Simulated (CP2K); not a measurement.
# AlClF2 (SMILES [F][Al]([F])[Cl]): MNDOD

What is the energy change on altering one bond length of AlClF2 at MNDOD? 

The calculation is run with CP2K 2026.2.

3 further runs of the same task are left out: 1 that didn't finish, 2 set aside as unsound or not needed.

## (1) The system as given

The species is AlClF2 (4 atoms), meant as a singlet with charge 0. As SMILES, `[F][Al]([F])[Cl]`. The shape comes from GFN2-xTB, which is rough for such elements, and wasn't checked as a minimum.

Bond lengths: F1–Al2 1.643 Å, Al2–F3 1.643 Å, Al2–Cl4 2.008 Å. Angles: F1–Al2–F3 112.9°, F1–Al2–Cl4 123.6°, F3–Al2–Cl4 123.5°.

## (2) Energy and forces at MNDOD

File molecule.xyz:

```xyz
4

F      1.006510     0.678460     1.147330
Al     0.032630    -0.023990     0.025420
F      0.300970    -1.637440    -0.133960
Cl    -1.340120     0.982970    -1.038790
```

File cp2k_ase.py:

```python
import numpy as np
from ase.io import read
from ase.calculators.cp2k import CP2K

atoms = read("molecule.xyz")
atoms.set_cell([10.3, 10.6, 10.2])
atoms.center()
inp = """
&FORCE_EVAL
    METHOD Quickstep
    &DFT
        &QS
            METHOD MNDOD
            EPS_DEFAULT 1.0E-10
            &SE
                &COULOMB
                    CUTOFF [angstrom] 50
                    RC_RANGE [angstrom] 0
                &END COULOMB
                &EXCHANGE
                    CUTOFF [angstrom] 50
                    RC_RANGE [angstrom] 0
                &END EXCHANGE
            &END SE
        &END QS
        &POISSON
            PERIODIC NONE
            POISSON_SOLVER ANALYTIC
        &END POISSON
        ! SCF settings
        &SCF
            SCF_GUESS ATOMIC
            EPS_SCF 1.0E-07
            MAX_SCF 100
            &DIAGONALIZATION
                ALGORITHM STANDARD
            &END DIAGONALIZATION
            &MIXING
                METHOD DIRECT_P_MIXING
                ALPHA 0.4
            &END MIXING
        &END SCF
        &PRINT
            &MOMENTS
                PERIODIC F
                REFERENCE COM
                MAX_MOMENT 1
            &END MOMENTS
            &MO ON
                ENERGIES T
                OCCUPATION_NUMBERS T
                NDIGITS 6
                &EACH
                    QS_SCF 0
                &END EACH
                ADD_LAST NUMERIC
            &END MO
            &HIRSHFELD OFF
            &END HIRSHFELD
        &END PRINT
    &END DFT
    &SUBSYS
    &END SUBSYS
&END FORCE_EVAL
"""
calc = CP2K(command="cp2k.psmp -s", label="job", inp=inp, basis_set=None, basis_set_file=None, potential_file=None, pseudo_potential=None, xc=None, cutoff=None, max_scf=None, charge=None, uks=False,
            force_eval_method=None, print_level="LOW", poisson_solver=None, stress_tensor=False)
atoms.calc = calc
print("E / eV:", round(atoms.get_potential_energy(), 6))
forces = atoms.get_forces()
print(np.array2string(forces, precision=5, suppress_small=True))
print("largest force / (eV/A): %.4f" % np.linalg.norm(forces, axis=1).max())
```

On the command line:

```bash
$ OMP_NUM_THREADS=1 python cp2k_ase.py
```

The program printed:

```text
E / eV: -1278.642439
[[ 2.01354  1.75886  2.39937]
 [-1.37329  1.00656 -1.06467]
 [ 0.40195 -3.5298  -0.527  ]
 [-1.0422   0.76438 -0.8077 ]]
largest force / (eV/A): 3.5923
```

job.out:

```text
CP2K| version string:                                       CP2K version 2026.2
 CP2K| Input file name                                                   job.inp

 GLOBAL| Basis set file name                                           BASIS_SET
 GLOBAL| Potential file name                                           POTENTIAL
 GLOBAL| Coordinate file name                                      __STD_INPUT__
 GLOBAL| Method name                                                        CP2K
 GLOBAL| Project name                                                        job
 GLOBAL| Run type                                                   ENERGY_FORCE
 GLOBAL| FFT library                                                       FFTW3
 GLOBAL| Diagonalization library                                       ScaLAPACK
 GLOBAL| Global print level                                                  LOW
 GLOBAL| Total number of message passing processes                             1
 GLOBAL| Number of threads for this process                                    1
 GLOBAL| CPU model name                                                  UNKNOWN

 GENERATE|  Preliminary Number of Bonds generated:                             0
 GENERATE|  Achieved consistency in connectivity generation.

 *** WARNING in qs_kind_types.F:2264 :: Information provided in the input ***
[... 5 lines left out ...]
 *** WARNING in qs_kind_types.F:2264 :: Information provided in the input ***
[... 72 lines left out ...]
  *** SCF run converged in    15 steps ***
[... 9 lines left out ...]
  Heat of formation [kcal/mol]:                              -234.62218336523622
[... 13 lines left out ...]
 SE_DIPOLE| Moment [a.u.]           0.39115717      -0.28675208       0.30279974
[... 1 line left out ...]
 SE_DIPOLE| Derivative [a.u.]       0.00000000       0.00000000       0.00000000
[... 27 lines left out ...]
 -------------------------------------------------------------------------------
```

Run time: 0.72 s. Hardware: 1 thread of Arm Neoverse V2, shared host.

## (3) The distorted shape

File molecule.xyz:

```xyz
4

F      0.979675     0.839810     1.163268
Al     0.005795     0.137360     0.041358
F      0.300970    -1.637440    -0.133960
Cl    -1.366955     1.144320    -1.022852
```

File cp2k_ase.py:

```python
import numpy as np
from ase.io import read
from ase.calculators.cp2k import CP2K

atoms = read("molecule.xyz")
atoms.set_cell([10.3, 10.8, 10.2])
atoms.center()
cp2k_input = """
&FORCE_EVAL
  METHOD Quickstep
  &DFT
    CHARGE 0
    MULTIPLICITY 1
    &QS
      METHOD MNDOD
      EPS_DEFAULT 1.0E-10
      &SE
        &COULOMB
          CUTOFF [angstrom] 50
          RC_RANGE [angstrom] 0
        &END COULOMB
        &EXCHANGE
          CUTOFF [angstrom] 50
          RC_RANGE [angstrom] 0
        &END EXCHANGE
      &END SE
    &END QS
    &POISSON
      PERIODIC NONE
      POISSON_SOLVER ANALYTIC
    &END POISSON
    &SCF
      SCF_GUESS ATOMIC
      EPS_SCF 1.0E-07
      MAX_SCF 100
      &DIAGONALIZATION
        ALGORITHM STANDARD
      &END DIAGONALIZATION
      &MIXING
        METHOD DIRECT_P_MIXING
        ALPHA 0.4
      &END MIXING
    &END SCF
    &PRINT
      &MOMENTS
        PERIODIC F
        REFERENCE COM
        MAX_MOMENT 1
      &END MOMENTS
      &MO ON
        ENERGIES T
        OCCUPATION_NUMBERS T
        NDIGITS 6
        &EACH
          QS_SCF 0
        &END EACH
        ADD_LAST NUMERIC
      &END MO
      &HIRSHFELD OFF
      &END HIRSHFELD
    &END PRINT
  &END DFT
  &SUBSYS
  &END SUBSYS
&END FORCE_EVAL
"""
calc = CP2K(command="cp2k.psmp -s", label="gas", inp=cp2k_input, basis_set=None, basis_set_file=None, potential_file=None, pseudo_potential=None, xc=None, cutoff=None, max_scf=None, charge=None, uks=False,
            force_eval_method=None, print_level="LOW", poisson_solver=None, stress_tensor=False)
atoms.calc = calc
print("E / eV:", round(atoms.get_potential_energy(), 6))
forces = atoms.get_forces()
print(np.array2string(forces, precision=5, suppress_small=True))
print("largest force / (eV/A): %.4f" % np.linalg.norm(forces, axis=1).max())
```

On the command line:

```bash
$ OMP_NUM_THREADS=1 python cp2k_ase.py
```

The program printed:

```text
E / eV: -1278.728992
[[ 1.93773  1.50858  2.26133]
 [-0.53597 -3.97992 -1.54951]
 [-0.46721  1.90217  0.04257]
 [-0.93455  0.56917 -0.75439]]
largest force / (eV/A): 4.3044
```

gas.out:

```text
CP2K| version string:                                       CP2K version 2026.2
 CP2K| Input file name                                                   gas.inp

 GLOBAL| Basis set file name                                           BASIS_SET
 GLOBAL| Potential file name                                           POTENTIAL
 GLOBAL| Coordinate file name                                      __STD_INPUT__
 GLOBAL| Method name                                                        CP2K
 GLOBAL| Project name                                                        gas
 GLOBAL| Run type                                                   ENERGY_FORCE
 GLOBAL| FFT library                                                       FFTW3
 GLOBAL| Diagonalization library                                       ScaLAPACK
 GLOBAL| Global print level                                                  LOW
 GLOBAL| Total number of message passing processes                             1
 GLOBAL| Number of threads for this process                                    1
 GLOBAL| CPU model name                                                  UNKNOWN

 GENERATE|  Preliminary Number of Bonds generated:                             0
 GENERATE|  Achieved consistency in connectivity generation.

 *** WARNING in qs_kind_types.F:2264 :: Information provided in the input ***
[... 5 lines left out ...]
 *** WARNING in qs_kind_types.F:2264 :: Information provided in the input ***
[... 72 lines left out ...]
  *** SCF run converged in    15 steps ***
[... 9 lines left out ...]
  Heat of formation [kcal/mol]:                              -236.61815035609283
[... 13 lines left out ...]
 SE_DIPOLE| Moment [a.u.]           0.45423260      -0.58131091       0.28730584
[... 1 line left out ...]
 SE_DIPOLE| Derivative [a.u.]       0.00000000       0.00000000       0.00000000
[... 27 lines left out ...]
 -------------------------------------------------------------------------------
```

Wall time 0.7 s (1 thread of Arm Neoverse V2, shared host).

## (4) Outcome

Level: MNDOD.

```
                                                          quantity            value
                                         first shape: total energy     -46.98925 Eh
                                        first shape: dipole moment           1.45 D
                                          first shape: HOMO energy        -12.83 eV
                                    first shape: heat of formation  -234.6 kcal/mol
                                     distorted shape: total energy     -46.99243 Eh
                                    distorted shape: dipole moment           2.01 D
                                      distorted shape: HOMO energy        -12.92 eV
                                distorted shape: heat of formation  -236.6 kcal/mol
energy change with the Al2–F3 bond stretched from 1.643 to 1.808 Å        -0.087 eV
```

In words: With the Al2–F3 bond stretched from 1.643 to 1.808 Å the energy falls by 0.09 eV (8.4 kJ/mol). The first shape isn't relaxed at this level, so the change isn't measured from a minimum.
